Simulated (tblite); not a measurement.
# CH8InN (In(NH2Me)H3): GFN2-xTB

What is the vertical singlet–triplet gap of CH8InN (In(NH2Me)H3) at GFN2-xTB? Input form: a Python script.

The results are computed with tblite 0.8.0.

15 further runs of the same task are left out: 15 set aside as unsound or not needed.

### Step 1. The molecule

The species is CH8InN (11 atoms), meant as a singlet with charge 0. As SMILES, `[H][In]([H])([H])<-[NH2]C`. The shape comes from GFN2-xTB, which is rough for such elements, and wasn't checked as a minimum.

Bond lengths: In1–N2 2.339 Å, N2–C3 1.464 Å, N2–H4 1.019 Å, N2–H5 1.019 Å, C3–H6 1.095 Å, C3–H7 1.091 Å, C3–H8 1.091 Å, In1–H9 1.689 Å, In1–H10 1.691 Å, In1–H11 1.692 Å. Some angles: In1–N2–C3 109.7°, In1–N2–H4 110.6°, In1–N2–H5 110.0°, C3–N2–H4 109.9°, C3–N2–H5 109.9°, N2–In1–H9 97.5°, N2–In1–H10 97.1°, N2–In1–H11 98.0°, N2–C3–H6 112.6°, N2–C3–H7 108.7°.

### Step 2. Energy and forces at GFN2-xTB

script.py reads:

```python
import json
import numpy as np
from tblite.interface import Calculator

symbols = ["In", "N", "C", "H", "H", "H", "H", "H", "H", "H", "H"]
numbers = np.array([49, 7, 6, 1, 1, 1, 1, 1, 1, 1, 1])
positions = np.array([  # bohr
    [-0.432464, -0.704301, -3.251028],
    [-0.510717, -0.874490, 1.165564],
    [0.799827, 1.327835, 2.206312],
    [0.323861, -2.491887, 1.795145],
    [-2.331412, -0.908864, 1.792670],
    [0.808066, 1.344181, 4.274749],
    [2.741312, 1.330859, 1.512971],
    [-0.122246, 3.035543, 1.511176],
    [2.738704, -0.703828, -3.611097],
    [-1.995097, 2.064394, -3.567444],
    [-2.019834, -3.419441, -3.829039],
])

calculator = Calculator("GFN2-xTB", numbers, positions, charge=0, uhf=0)
calculator.set("accuracy", 0.1)
calculator.add("spin-polarization", 1.0)
wfn = calculator.singlepoint()

print(f"Total energy: {wfn.get('energy') * 627.5095:.8f} kcal/mol")
eps = np.atleast_2d(wfn.get("orbital-energies")) * 27.211386
occ = np.atleast_2d(wfn.get("orbital-occupations"))
filled = occ.sum(axis=0) if eps.shape[0] == 1 else occ[0]
homo = np.nonzero(filled > 0.5)[0].max()
print("  MO   occupation   energy/eV")
for i in range(max(0, homo - 4), min(eps.shape[1], homo + 5)):
    print(f"{i + 1:4d} {filled[i]:10.4f} {eps[0, i]:12.4f}")
mu = wfn.get("dipole") * 2.541746
print(f"|mu|: {np.linalg.norm(mu):.4f} D, components " + " ".join(f"{c:.4f}" for c in mu))
q = wfn.get("charges")
g = wfn.get("gradient")
print("atom     charge      dE/dx        dE/dy        dE/dz   (Eh/bohr)")
for i, s in enumerate(symbols):
    print(f"{s:<2}{i + 1:<3} {q[i]:9.4f} {g[i, 0]:12.7f} {g[i, 1]:12.7f} {g[i, 2]:12.7f}")
print(f"gradient norm {np.linalg.norm(g):.6f} Eh/bohr")
out = {k: np.asarray(wfn.get(k)).tolist() for k in ("energy", "gradient", "charges", "dipole", "orbital-energies", "orbital-occupations")}
out.update(symbols=symbols, positions=(positions * 0.529177210903).tolist())
json.dump(out, open("results.json", "w"))
```

On the command line:

```console
$ python script.py
```

Log:

```text
------------------------------------------------------------
  cycle        total energy    energy error   density error
------------------------------------------------------------
      1     -10.26293650148  -1.0370770E+01   3.2823598E-01
      2     -10.31421930209  -5.1282801E-02   1.3879459E-01
      3     -10.31672753157  -2.5082295E-03   6.5215768E-02
      4     -10.31698136179  -2.5383022E-04   2.8760455E-02
      5     -10.31715132312  -1.6996133E-04   3.5129874E-03
      6     -10.31716250812  -1.1185000E-05   2.0429048E-03
      7     -10.31716502475  -2.5166235E-06   6.7454022E-04
      8     -10.31716597547  -9.5072038E-07   2.9413178E-04
      9     -10.31716649403  -5.1856199E-07   7.0255710E-05
     10     -10.31716650440  -1.0373268E-08   1.2587165E-05
     11     -10.31716650570  -1.3030181E-09   6.6252964E-06
     12     -10.31716650575  -4.8418158E-11   1.5736749E-06
------------------------------------------------------------

 total:                                   0.008 sec
Total energy: -6474.11999544 kcal/mol
  MO   occupation   energy/eV
   6     1.0000     -14.0798
   7     1.0000     -13.4757
   8     1.0000     -12.1223
   9     1.0000     -10.8262
  10     1.0000     -10.8253
  11     0.0000      -4.1793
  12     0.0000      -2.9697
  13     0.0000      -2.0531
  14     0.0000      -1.9215
|mu|: 5.5714 D, components 0.0173 -0.0164 5.5713
atom     charge      dE/dx        dE/dy        dE/dz   (Eh/bohr)
In1     -0.0373    0.0002130   -0.0000970   -0.0000271
N 2     -0.2137    0.0000297   -0.0000641   -0.0001265
C 3     -0.0359    0.0000355    0.0001749    0.0000365
H 4      0.1845   -0.0000455   -0.0001092    0.0000671
H 5      0.1848   -0.0000978   -0.0000463    0.0000421
H 6      0.0455   -0.0000163   -0.0000173    0.0000313
H 7      0.0792    0.0000505    0.0000264   -0.0000488
H 8      0.0795    0.0000223    0.0000314   -0.0000013
H 9     -0.0964   -0.0000536   -0.0000552    0.0000040
H 10    -0.0972   -0.0001486    0.0002468    0.0000292
H 11    -0.0930    0.0000107   -0.0000903   -0.0000064
gradient norm 0.000498 Eh/bohr
```

It took 0.21 s on 1 thread of Intel Xeon at 2.50GHz (Skylake/Cascade Lake), shared host.

### Step 3. The triplet

input.xyz reads:

```xyz
11
In(NH2Me)H3
In    -0.228850    -0.372700    -1.720370
N     -0.270260    -0.462760     0.616790
C      0.423250     0.702660     1.167530
H      0.171380    -1.318650     0.949950
H     -1.233730    -0.480950     0.948640
H      0.427610     0.711310     2.262100
H      1.450640     0.704260     0.800630
H     -0.064690     1.606340     0.799680
H      1.449260    -0.372450    -1.910910
H     -1.055760     1.092430    -1.887810
H     -1.068850    -1.809490    -2.026240
```

xtb_job.py reads:

```python
"""GFN2-xTB energy and gradient"""
import json
import numpy as np
from tblite.interface import Calculator
from tblite.interface import symbols_to_numbers

symbols = list(map(str, np.loadtxt("input.xyz", skiprows=2, usecols=0, dtype=str, ndmin=1)))
numbers = np.array(symbols_to_numbers(symbols))
positions = np.loadtxt("input.xyz", skiprows=2, usecols=(1, 2, 3), ndmin=2) / 0.52917721

xtb = Calculator("GFN2-xTB", numbers, positions, charge=0, uhf=2)
xtb.set("verbosity", 0)
xtb.set("accuracy", 0.1)
xtb.add("spin-polarization", 1.0)
sp = xtb.singlepoint()

print(f"total energy: {sp.get('energy') * 2625.4996:.8f} kJ/mol")
eps = np.atleast_2d(sp.get("orbital-energies")) * 27.211386
occ = np.atleast_2d(sp.get("orbital-occupations"))
filled = occ.sum(axis=0) if eps.shape[0] == 1 else occ[0]
homo = np.nonzero(filled > 0.5)[0].max()
print("  MO   occupation   energy/eV")
for i in range(max(0, homo - 4), min(eps.shape[1], homo + 5)):
    print(f"{i + 1:4d} {filled[i]:10.4f} {eps[0, i]:12.4f}")
mu = sp.get("dipole") * 2.541746
print(f"dipole: {np.linalg.norm(mu):.4f} D, components " + " ".join(f"{c:.4f}" for c in mu))
q = sp.get("charges")
g = sp.get("gradient")
print("atom     charge      dE/dx        dE/dy        dE/dz   (Eh/bohr)")
for i, s in enumerate(symbols):
    print(f"{s:<2}{i + 1:<3} {q[i]:9.4f} {g[i, 0]:12.7f} {g[i, 1]:12.7f} {g[i, 2]:12.7f}")
print(f"gradient norm {np.linalg.norm(g):.6f} Eh/bohr")
out = {k: np.asarray(sp.get(k)).tolist() for k in ("energy", "gradient", "charges", "dipole", "orbital-energies", "orbital-occupations")}
out.update(symbols=symbols, positions=(positions * 0.529177210903).tolist())
json.dump(out, open("results.json", "w"))
```

On the command line:

```console
$ python xtb_job.py
```

Log:

```text
total energy: -26457.49907218 kJ/mol
  MO   occupation   energy/eV
   7     1.0000     -13.2953
   8     1.0000     -11.9856
   9     1.0000     -11.4957
  10     1.0000     -11.4765
  11     1.0000      -3.7913
  12     0.0000      -2.8056
  13     0.0000      -1.7790
  14     0.0000      -1.5761
  15     0.0000      -1.0563
dipole: 6.4011 D, components -0.0299 -0.1059 6.4001
atom     charge      dE/dx        dE/dy        dE/dz   (Eh/bohr)
In1     -0.0169    0.0022258    0.0022735    0.0637346
N 2     -0.2182   -0.0032327   -0.0062192   -0.0063142
C 3     -0.0346   -0.0008669   -0.0013690   -0.0011006
H 4      0.1833   -0.0040001    0.0075457   -0.0044996
H 5      0.1834    0.0081394    0.0001194   -0.0043886
H 6      0.0417   -0.0005167   -0.0008333   -0.0002959
H 7      0.0745   -0.0021994   -0.0010025    0.0001688
H 8      0.0745    0.0002202   -0.0025750    0.0002614
H 9     -0.0977   -0.0820591   -0.0025760   -0.0207903
H 10    -0.0974    0.0375358   -0.0728069   -0.0221653
H 11    -0.0925    0.0447537    0.0774432   -0.0046102
gradient norm 0.163562 Eh/bohr
```

Run time: 0.26 s. Hardware: 1 thread of Intel Xeon at 2.50GHz (Skylake/Cascade Lake), shared host.

### Step 4. Outcome

Level: GFN2-xTB.

| quantity | value |
| --- | --- |
| singlet: total energy | -10.31717 Eh |
| singlet: dipole moment | 5.57 D |
| singlet: HOMO energy | -10.83 eV |
| singlet: LUMO energy | -4.18 eV |
| singlet: HOMO–LUMO gap | 6.65 eV |
| singlet: largest force on an atom | 0.015 eV/Å |
| triplet: total energy | -10.07713 Eh |
| triplet: dipole moment | 6.40 D |
| triplet: HOMO energy (as the program lists it) | -3.79 eV |
| triplet: LUMO energy (as the program lists it) | -2.81 eV |
| triplet: largest force on an atom | 4.606 eV/Å |
| vertical energy of the triplet above the singlet | 6.532 eV |

At this shape the triplet lies 6.53 eV (630 kJ/mol) above the singlet. Mulliken charges (singlet) run from -0.21 on N2 to +0.18 on H5.
